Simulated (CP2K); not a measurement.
# GFN1-xTB run of C3H10Si (trimethylsilane)

Aim: the energy change on altering one bond length of C3H10Si (trimethylsilane) at GFN1-xTB, from 2 runs. 

Program for the calculation: CP2K 2026.2.

3 further runs of the same task are left out: 2 that didn't finish, 1 set aside as unsound or not needed.

## (1) The molecule

C3H10Si has 14 atoms, charge 0, and is taken as a singlet. SMILES: `C[SiH](C)C`. Geometry: relaxed at PBE0-D4/def2-TZVP.

Bond lengths: C1–Si2 1.874 Å, Si2–C3 1.874 Å, Si2–C4 1.874 Å, C1–H5 1.093 Å, C1–H6 1.093 Å, C1–H7 1.094 Å, Si2–H8 1.494 Å, C3–H9 1.094 Å, C3–H10 1.093 Å, C3–H11 1.093 Å, C4–H12 1.093 Å, C4–H13 1.094 Å, C4–H14 1.093 Å. Some angles: C1–Si2–C3 110.3°, C1–Si2–C4 110.3°, C3–Si2–C4 110.3°, C1–Si2–H8 108.6°, C3–Si2–H8 108.6°, C4–Si2–H8 108.6°, Si2–C1–H5 111.2°, Si2–C1–H6 111.1°, Si2–C1–H7 110.9°, Si2–C3–H9 110.9°.

## (2) The energy at GFN1-xTB

Input file mol.inp:

```
&GLOBAL
 PROJECT mol
 RUN_TYPE ENERGY
 PRINT_LEVEL MEDIUM
&END GLOBAL
&FORCE_EVAL
 METHOD QS
 &DFT
  &QS
   METHOD XTB
   EPS_DEFAULT 1.0E-10
   &XTB
    GFN_TYPE 1
    CHECK_ATOMIC_CHARGES F
   &END XTB
  &END QS
  &POISSON
   PERIODIC NONE
   POISSON_SOLVER ANALYTIC
  &END POISSON
  &SCF
   SCF_GUESS ATOMIC
   EPS_SCF 1.0E-06
   MAX_SCF 80
   &DIAGONALIZATION
    ALGORITHM STANDARD
   &END DIAGONALIZATION
   &MIXING
    METHOD BROYDEN_MIXING
    ALPHA 0.4
    NBUFFER 8
   &END MIXING
  &END SCF
  &PRINT
   &MOMENTS
    PERIODIC F
    REFERENCE COM
    MAX_MOMENT 1
   &END MOMENTS
   &MO ON
    ENERGIES T
    OCCUPATION_NUMBERS T
    NDIGITS 6
    &EACH
     QS_SCF 0
    &END EACH
    ADD_LAST NUMERIC
   &END MO
   &HIRSHFELD OFF
   &END HIRSHFELD
  &END PRINT
 &END DFT
 &SUBSYS
  &CELL
   ABC 11.9 12.5 11.7
   PERIODIC NONE
  &END CELL
  &COORD
   C     -0.956800     1.082600    -1.038400
   Si    -0.338800    -0.014600     0.348900
   C      1.239400     0.684100     1.077800
   C     -0.051300    -1.756700    -0.277600
   H     -1.888100     0.697200    -1.460900
   H     -1.145900     2.098700    -0.683100
   H     -0.221600     1.141300    -1.845900
   H     -1.379500    -0.059300     1.420400
   H      2.029000     0.733500     0.322800
   H      1.601800     0.063500     1.901200
   H      1.081800     1.694100     1.464300
   H     -0.968800    -2.184000    -0.689800
   H      0.706900    -1.767300    -1.065700
   H      0.291900    -2.413100     0.526000
  &END COORD
  &TOPOLOGY
   &CENTER_COORDINATES
   &END CENTER_COORDINATES
  &END TOPOLOGY
 &END SUBSYS
&END FORCE_EVAL
```

Command:

```console
$ OMP_NUM_THREADS=1 cp2k.psmp mol.inp > mol.out
```

The program printed:

```text
CP2K| version string:                                       CP2K version 2026.2
[...]
 GLOBAL| Method name                                                        CP2K
[...]
 GLOBAL| Run type                                                         ENERGY
[...]
                             - Atoms:                                         14
[...]
                             - Spherical basis functions:                     41
[...]
 Number of electrons:                                                         26
[...]
     1 NoMix/Diag. 0.40E+00    0.0     0.15388796       -13.5834577543 -1.36E+01
[...]
    29 Broy./Diag. 0.40E+00    0.0     0.00000076       -13.5884462745 -3.57E-08
  *** SCF run converged in    29 steps ***
[...]
 TB_DIPOLE| Moment [Debye]          0.30205928       0.01267478      -0.31071543
 TB_DIPOLE| Derivative [a.u.]       0.00000000       0.00000000       0.00000000
[...]
 ENERGY| Total FORCE_EVAL ( QS ) energy [hartree]            -13.588446274497379
[...]
```

Wall time 0.34 s (1 thread of Arm Neoverse V1, shared host); peak memory 0.13 GiB.

## (3) The distorted shape at the same level

Input file gas.inp:

```
&GLOBAL
   PROJECT_NAME gas
   RUN_TYPE ENERGY
   PRINT_LEVEL MEDIUM
&END GLOBAL

&FORCE_EVAL
   METHOD Quickstep
   &DFT
      &QS
         METHOD XTB
         EPS_DEFAULT 1.0E-10
         &XTB
            GFN_TYPE 1
            CHECK_ATOMIC_CHARGES F
         &END XTB
      &END QS
      &POISSON
         PERIODIC NONE
         POISSON_SOLVER ANALYTIC
      &END POISSON
      ! self-consistent field
      &SCF
         SCF_GUESS ATOMIC
         EPS_SCF 1.0E-06
         MAX_SCF 80
         &DIAGONALIZATION
            ALGORITHM STANDARD
         &END DIAGONALIZATION
         &MIXING
            METHOD BROYDEN_MIXING
            ALPHA 0.4
            NBUFFER 8
         &END MIXING
      &END SCF
      &PRINT
         &MOMENTS
            PERIODIC F
            REFERENCE COM
            MAX_MOMENT 1
         &END MOMENTS
         &MO ON
            ENERGIES T
            OCCUPATION_NUMBERS T
            NDIGITS 6
            &EACH
               QS_SCF 0
            &END EACH
            ADD_LAST NUMERIC
         &END MO
         &HIRSHFELD OFF
         &END HIRSHFELD
      &END PRINT
   &END DFT
   &SUBSYS
      ! box in angstrom
      &CELL
         ABC 12 12.7 12
         PERIODIC NONE
      &END CELL
      &COORD
         C     -1.049487     1.247157    -1.246466
         Si    -0.338800    -0.014600     0.348900
         C      1.239400     0.684100     1.077800
         C     -0.051300    -1.756700    -0.277600
         H     -1.980787     0.861757    -1.668966
         H     -1.238587     2.263257    -0.891166
         H     -0.314287     1.305857    -2.053966
         H     -1.379500    -0.059300     1.420400
         H      2.029000     0.733500     0.322800
         H      1.601800     0.063500     1.901200
         H      1.081800     1.694100     1.464300
         H     -0.968800    -2.184000    -0.689800
         H      0.706900    -1.767300    -1.065700
         H      0.291900    -2.413100     0.526000
      &END COORD
      &TOPOLOGY
         &CENTER_COORDINATES
         &END CENTER_COORDINATES
      &END TOPOLOGY
   &END SUBSYS
&END FORCE_EVAL
```

Command:

```console
$ OMP_NUM_THREADS=1 cp2k.psmp -i gas.inp -o gas.out
```

The program printed:

```text
CP2K| version string:                                       CP2K version 2026.2
[...]
 GLOBAL| Method name                                                        CP2K
[...]
 GLOBAL| Run type                                                         ENERGY
[...]
                             - Atoms:                                         14
[...]
                             - Spherical basis functions:                     41
[...]
 Number of electrons:                                                         26
[...]
     1 NoMix/Diag. 0.40E+00    0.0     0.20689485       -13.5686925000 -1.36E+01
[...]
    51 Broy./Diag. 0.40E+00    0.0     0.00000029       -13.5764272486 -9.24E-09
  *** SCF run converged in    51 steps ***
[...]
 TB_DIPOLE| Moment [Debye]          0.59590101      -0.43772133       0.22055411
 TB_DIPOLE| Derivative [a.u.]       0.00000000       0.00000000       0.00000000
[...]
 ENERGY| Total FORCE_EVAL ( QS ) energy [hartree]            -13.576427248584222
[...]
```

Wall time 0.38 s (1 thread of Arm Neoverse V1, shared host).

## (4) What came out

Level: GFN1-xTB.

| quantity | value |
| --- | --- |
| first shape: total energy | -13.58845 Eh |
| first shape: dipole moment (from atomic charges alone) | 0.43 D |
| first shape: HOMO energy | -11.75 eV |
| first shape: dispersion energy | -11.85 kJ/mol |
| distorted shape: total energy | -13.57643 Eh |
| distorted shape: dipole moment (from atomic charges alone) | 0.77 D |
| distorted shape: HOMO energy | -11.46 eV |
| distorted shape: dispersion energy | -11.54 kJ/mol |
| energy change with the C1–Si2 bond stretched from 1.874 to 2.155 Å | 0.327 eV |

With the C1–Si2 bond stretched from 1.874 to 2.155 Å the energy rises by 0.33 eV (7.5 kcal/mol). The first shape isn't relaxed at this level, so the change isn't measured from a minimum. The dipole (first shape) comes from point charges on the atoms alone, without atomic dipoles, so it is partial. The dipole (distorted shape) comes from point charges on the atoms alone, without atomic dipoles, so it is partial.
